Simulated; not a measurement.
# K3AlO2: one candidate of a structure search

Aim: relax a trial structure of K3AlO2 and see where it ends.

Method: DFT PBE, scalar-relativistic, plane waves, PAW.

1 further run of the same task is left out (it didn't finish).

### 1 The structure to begin with

Symmetry: P6/mmm, No. 191, hexagonal system. The conventional cell has a = 6.248 Å, b = 6.248 Å, c = 4.063 Å, α = 90.00°, β = 90.00°, γ = 120.00°. K (site symmetry mmm) is surrounded by 4 O at 2.72 Å. Al (site symmetry 6/mmm) has 6 O at 3.61 Å and 12 K at 3.73 Å and 2 Al at 4.06 Å in its first shell of neighbours. Around O (site symmetry -6m2) lie 6 K at 2.72 Å and 3 Al at 3.61 Å.

Coordinates:

```
CELL_PARAMETERS angstrom
6.24808 0.00000 0.00000
-3.12404 5.41099 0.00000
0.00000 0.00000 4.06266
ATOMIC_POSITIONS crystal
K 0.50000 0.00000 0.50000
K 0.00000 0.50000 0.50000
K 0.50000 0.50000 0.50000
Al 0.00000 0.00000 0.00000
O 0.66667 0.33333 0.00000
O 0.33333 0.66667 0.00000
```

The cell is invented: species swapped into a database cell of NdSi2Rh3 (P6/mmm, No. 191), with Al on the Nd sites, O on the Si sites and K on the Rh sites. Its size is a rough estimate.

### 2 A first look at the guess

Contents of input.yaml:

```yaml
crystal:
  lattice:
    - [6.24807764, 0.0, 0.0]
    - [-3.12403882, 5.41099397, 0.0]
    - [0.0, 0.0, 4.06266024]
  atoms:
    - { symbol: K, position: [0.5, 0.0, 0.5] }
    - { symbol: K, position: [0.0, 0.5, 0.5] }
    - { symbol: K, position: [0.5, 0.5, 0.5] }
    - { symbol: Al, position: [0.0, 0.0, 0.0] }
    - { symbol: O, position: [0.66666667, 0.33333333, 0.0] }
    - { symbol: O, position: [0.33333333, 0.66666667, 0.0] }
basis:
  ecutwfc: 420
kpoints:
  mp_grid: { grid: [3, 3, 4] }
hamiltonian:
  xc: pbe
scf:
  occupations: { method: gaussian, width: 0.1 }
  lower_state_search: "off"
output:
  forces: true
  stress: true
  eigenvalues: true
```

On the command line:

```
$ dft run input.yaml --threads 1 --pin off --max-ram 2560MiB --backend cpu --events-out ev --progress --plain --runs-dir out
```

The program printed, shortened:

```text
[...]
SCF converged after 7 iterations
Free energy (F): -6282.939543 eV
[...]
E sigma→0 (E₀):  -6282.919803 eV
Entropy (-TS):   -0.039481 eV (-6.580 meV/atom)
Fermi energy:    3.836043 eV
[...]
--- Forces (eV/Å), atoms counted from 1 ---
  atom   1  K      0.00000000     0.00000000     0.00000000
  atom   2  K      0.00000000     0.00000000     0.00000000
  atom   3  K      0.00000000    -0.00000000     0.00000000
  atom   4  Al     0.00000000    -0.00000000     0.00000000
  atom   5  O      0.00000000    -0.00000000     0.00000000
  atom   6  O      0.00000000     0.00000000     0.00000000
[...]
--- Stress (GPa, compression-positive) ---
        2.041935       0.000000       0.000000
        0.000000       2.041935       0.000000
        0.000000       0.000000      -5.451850
  P = ⅓ Tr σ = -0.4560 GPa (-4.560 kbar)
--- Band table (eV; the first three rows and the last of 9) ---
  k-point 0: bands = ["-25.2868", "-25.0378", "-25.0378", "-11.3540", "-10.9216", "-9.2473", "-9.2473", "-8.9021", "-8.5647", "-8.4481", "-8.2693", "-8.2693", "-8.1080", "-8.1080", "-0.5888", "2.9448", "2.9448", "3.0955", "3.5129", "3.5129", "3.8654", "5.8895", "5.8895", "7.4181", [...]
[...]
```

Run time: 4.4 s. Hardware: 1 thread of AMD EPYC (Zen 3), shared host; peak memory 0.38 GiB.

Read-out: pressure -0.5 GPa, largest force 0.00 eV/Å, gap on this mesh none (metal). The coarse relaxation is skipped.

### 3 Spin check on a coarse mesh

input.yaml: that of step 2 with these lines changed.

```diff
@@ -10,4 +10,4 @@
     - { symbol: Al, position: [0.0, 0.0, 0.0] }
-    - { symbol: O, position: [0.66666667, 0.33333333, 0.0] }
-    - { symbol: O, position: [0.33333333, 0.66666667, 0.0] }
+    - { symbol: O, position: [0.66666667, 0.33333333, 0.0], spin: 1.0 }
+    - { symbol: O, position: [0.33333333, 0.66666667, 0.0], spin: 1.0 }
 basis:
@@ -25 +25,4 @@
   eigenvalues: true
+  populations: true
+magnetization:
+  spin_polarized: true
```

On the command line:

```
$ dft run input.yaml --threads 1 --pin off --max-ram 2560MiB --backend cpu --events-out ev --progress --plain --runs-dir out
```

The program printed, shortened:

```text
[...]
SCF converged after 16 iterations
Magnetization: 0.5000 μB (21.2500 up, 20.7500 down)
Absolute magnetization: 0.8238 μB (∫|ρ↑−ρ↓|, with the PAW one-centre terms)
Spin contamination: 0.0276 ħ² per cell (⟨S²⟩ above its minimum at these occupations)
[...]
        0.000000       0.000000      -5.144996
  P = ⅓ Tr σ = -0.3327 GPa (-3.327 kbar)
--- Band table (eV; the first three rows and the last of 18) ---
[... band rows left out ...]
[...]
--- Löwdin populations: 6 sites ---
  site symbol       q [e]    m [muB]
     0      K      8.2110    -0.0068
     1      K      8.2110    -0.0068
     2      K      8.2110    -0.0068
     3     Al      3.0177    -0.1499
     4      O      7.0017     0.3441
     5      O      7.0017     0.3441
  spilling = 0.008239 (of n_electrons = 42.000000)
```

It took 17 s on 1 thread of AMD EPYC (Zen 3), shared host; peak memory 0.43 GiB.

Site by site:

```
atom  moment in the atom's sphere (μB)  Löwdin electrons
  K1                              0.00              8.21
  K2                              0.00              8.21
  K3                              0.00              8.21
 Al4                             -0.07              3.02
  O5                              0.32              7.00
  O6                              0.32              7.00
```

The Löwdin counts miss 0.35 of the 42 electrons, which the atomic orbitals do not span, so they are no charges.

The same cell is solved with trial moments on O. The largest site moment that stays is 0.32 μB and the cell's total 0.50 μB. The workflow keeps spin only above 0.25 μB on a site, so spin is kept from here on.

[end of part 1 of 3]
